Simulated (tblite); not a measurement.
**C2H6F2Ge (SMILES C[CH](F)[GeH2][F]): a chain of runs**

The setting varied is the displacement. 

The calculation is run with tblite 0.8.0.

2 further runs of the same task are left out: 2 set aside as unsound or not needed.

### Step 1. Starting point

C2H6F2Ge: 11 atoms, total charge 0, spin state singlet. As SMILES, `C[CH](F)[GeH2][F]`. Geometry: a GFN2-xTB relaxation, a rough one for these elements and not checked as a minimum. This is one conformer, not always the lowest.

Bond lengths: C1–C2 1.515 Å, C2–F3 1.389 Å, C2–Ge4 2.010 Å, Ge4–F5 1.754 Å, C1–H6 1.088 Å, C1–H7 1.089 Å, C1–H8 1.089 Å, C2–H9 1.096 Å, Ge4–H10 1.508 Å, Ge4–H11 1.504 Å. Some angles: C1–C2–F3 109.8°, C1–C2–Ge4 113.6°, F3–C2–Ge4 107.2°, C2–Ge4–F5 102.6°, C1–C2–H9 111.0°, F3–C2–H9 105.5°, Ge4–C2–H9 109.3°, C2–C1–H6 110.8°, C2–C1–H7 110.1°, C2–C1–H8 109.0°.

### Step 2. The polarisability at IPEA1-xTB (run 1)

File job.py:

```python
# IPEA1-xTB finite-field polarizability
import json
import numpy as np
from tblite.interface import Calculator
from tblite.library import ffi

symbols = ["C", "C", "F", "Ge", "F", "H", "H", "H", "H", "H", "H"]
numbers = np.array([6, 6, 9, 32, 9, 1, 1, 1, 1, 1, 1])
positions = np.array([
    [-1.074980, 0.545440, 0.845920],
    [0.377120, 0.479990, 0.418020],
    [1.177760, 0.177430, 1.511920],
    [0.741100, -0.910930, -0.986090],
    [0.408910, -0.045810, -2.474870],
    [-1.223540, 1.326990, 1.588800],
    [-1.382660, -0.407080, 1.274730],
    [-1.691570, 0.757940, -0.025600],
    [0.725760, 1.456260, 0.060770],
    [-0.235950, -2.056590, -1.060420],
    [2.178030, -1.323630, -1.153170],
]) / 0.5291772

def dipole(field):
    calc = Calculator("IPEA1-xTB", numbers, positions, charge=0, uhf=0)
    calc.set("verbosity", 0)
    calc.set("accuracy", 0.1)
    calc.add("electric-field", ffi.new("double[3]", list(field)))
    return calc.singlepoint()

F = 0.0001  # field step, atomic units
sp = dipole([0.0, 0.0, 0.0])
alpha = np.array([(dipole(F * v).get('dipole') - dipole(-F * v).get('dipole')) / (2 * F) for v in np.eye(3)])
print(f"E = {sp.get('energy'):.8f} Eh")
print("polarizability tensor (bohr^3)")
for row in alpha:
    print("".join(f"{v:12.4f}" for v in row))
w = np.linalg.eigvalsh((alpha + alpha.T) / 2)
print("principal values", np.round(w, 3), " isotropic %.3f" % w.mean())
out = {k: np.asarray(sp.get(k)).tolist() for k in ("energy", "gradient", "charges", "dipole", "orbital-energies", "orbital-occupations")}
out.update(symbols=symbols, positions=(positions * 0.529177210903).tolist(), alpha=alpha.tolist())
json.dump(out, open("results.json", "w"))
```

Launch:

```bash
$ python job.py
```

Output:

```text
E = -21.27961078 Eh
polarizability tensor (bohr^3)
     40.9984     -1.8498     -2.5090
     -1.8497     42.6992      6.0476
     -2.5089      6.0475     44.4328
principal values [37.435 40.022 50.674]  isotropic 42.710
```

It took 0.29 s on 1 thread of Intel Xeon, shared host.

### Step 3. The polarisability at IPEA1-xTB (run 2)

File calc.py:

```python
# IPEA1-xTB finite-field polarizability
import json
import numpy as np
from tblite.interface import Calculator
from tblite.library import ffi
from tblite.interface import symbols_to_numbers

geometry = """
C     -1.074980     0.545440     0.845920
C      0.377120     0.479990     0.418020
F      1.177760     0.177430     1.511920
Ge     0.741100    -0.910930    -0.986090
F      0.408910    -0.045810    -2.474870
H     -1.223540     1.326990     1.588800
H     -1.382660    -0.407080     1.274730
H     -1.691570     0.757940    -0.025600
H      0.725760     1.456260     0.060770
H     -0.235950    -2.056590    -1.060420
H      2.178030    -1.323630    -1.153170
"""
lines = [l.split() for l in geometry.strip().splitlines()]
symbols = [l[0] for l in lines]
numbers = np.array(symbols_to_numbers(symbols))
positions = np.array([l[1:4] for l in lines], float) / 0.529177210903

def dipole(field):
    calc = Calculator("IPEA1-xTB", numbers, positions, charge=0, uhf=0)
    calc.set("verbosity", 0)
    calc.set("accuracy", 0.1)
    calc.add("electric-field", ffi.new("double[3]", list(field)))
    return calc.singlepoint()

F = 0.0005  # field step, atomic units
wfn = dipole([0.0, 0.0, 0.0])
alpha = np.array([(dipole(F * v).get('dipole') - dipole(-F * v).get('dipole')) / (2 * F) for v in np.eye(3)])
print(f"E = {wfn.get('energy'):.8f} Eh")
print("polarizability tensor (bohr^3)")
for row in alpha:
    print("".join(f"{v:12.4f}" for v in row))
w = np.linalg.eigvalsh((alpha + alpha.T) / 2)
print("principal values", np.round(w, 3), " isotropic %.3f" % w.mean())
out = {k: np.asarray(wfn.get(k)).tolist() for k in ("energy", "gradient", "charges", "dipole", "orbital-energies", "orbital-occupations")}
out.update(symbols=symbols, positions=(positions * 0.529177210903).tolist(), alpha=alpha.tolist())
json.dump(out, open("results.json", "w"))
```

Launch:

```bash
$ python calc.py
```

Output:

```text
E = -21.27961078 Eh
polarizability tensor (bohr^3)
     40.9989     -1.8498     -2.5090
     -1.8497     42.6995      6.0476
     -2.5089      6.0474     44.4334
principal values [37.435 40.022 50.674]  isotropic 42.711
```

It took 0.27 s on 1 thread of Intel Xeon, shared host.

### Step 4. The response to a field at IPEA1-xTB (run 3)

File xtb_job.py:

```python
import json
import numpy as np
from tblite.interface import Calculator
from tblite.library import ffi
from tblite.interface import symbols_to_numbers

geometry = """
C     -1.074980     0.545440     0.845920
C      0.377120     0.479990     0.418020
F      1.177760     0.177430     1.511920
Ge     0.741100    -0.910930    -0.986090
F      0.408910    -0.045810    -2.474870
H     -1.223540     1.326990     1.588800
H     -1.382660    -0.407080     1.274730
H     -1.691570     0.757940    -0.025600
H      0.725760     1.456260     0.060770
H     -0.235950    -2.056590    -1.060420
H      2.178030    -1.323630    -1.153170
"""
lines = [l.split() for l in geometry.strip().splitlines()]
symbols = [l[0] for l in lines]
numbers = np.array(symbols_to_numbers(symbols))
positions = np.array([l[1:4] for l in lines], float) / 0.52917721

def dipole(field):
    calc = Calculator("IPEA1-xTB", numbers, positions, charge=0, uhf=0)
    calc.set("verbosity", 0)
    calc.set("accuracy", 0.1)
    calc.add("electric-field", ffi.new("double[3]", list(field)))
    return calc.singlepoint()

F = 0.002  # field step, atomic units
wfn = dipole([0.0, 0.0, 0.0])
alpha = np.array([(dipole(F * v).get('dipole') - dipole(-F * v).get('dipole')) / (2 * F) for v in np.eye(3)])
print(f"E = {wfn.get('energy'):.8f} Eh")
print("polarizability tensor (bohr^3)")
for row in alpha:
    print("".join(f"{v:12.4f}" for v in row))
w = np.linalg.eigvalsh((alpha + alpha.T) / 2)
print("principal values", np.round(w, 3), " isotropic %.3f" % w.mean())
out = {k: np.asarray(wfn.get(k)).tolist() for k in ("energy", "gradient", "charges", "dipole", "orbital-energies", "orbital-occupations")}
out.update(symbols=symbols, positions=(positions * 0.529177210903).tolist(), alpha=alpha.tolist())
json.dump(out, open("results.json", "w"))
```

Launch:

```bash
$ python xtb_job.py
```

Output:

```text
E = -21.27961078 Eh
polarizability tensor (bohr^3)
     41.0069     -1.8495     -2.5097
     -1.8500     42.7045      6.0482
     -2.5093      6.0471     44.4429
principal values [37.442 40.03  50.682]  isotropic 42.718
```

Wall time 0.22 s (1 thread of Intel Xeon, shared host).

### Step 5. Summary of results

| quantity | value |
| --- | --- |
| run 1, IPEA1-xTB: total energy | -21.27961 Eh |
| run 1, IPEA1-xTB: dipole moment | 2.40 D |
| run 1, IPEA1-xTB: HOMO energy | -12.94 eV |
| run 1, IPEA1-xTB: LUMO energy | -6.79 eV |
| run 1, IPEA1-xTB: HOMO–LUMO gap | 6.15 eV |
| run 1, IPEA1-xTB: largest force on an atom | 1.123 eV/Å |
| run 1, IPEA1-xTB: mean static polarisability | 42.7 bohr³ |

In words: The largest force (run 1, IPEA1-xTB) is 1.12 eV/Å: the shape isn't a stationary point for this species at this level. The largest force (run 3, IPEA1-xTB) is 1.12 eV/Å: the shape isn't a stationary point for this species at this level. The largest force (run 2, IPEA1-xTB) is 1.12 eV/Å: the shape isn't a stationary point for this species at this level. Mulliken charges (run 2, IPEA1-xTB) run from -0.20 on F5 to +0.11 on C2. Mulliken charges (run 3, IPEA1-xTB) run from -0.20 on F5 to +0.11 on C2.
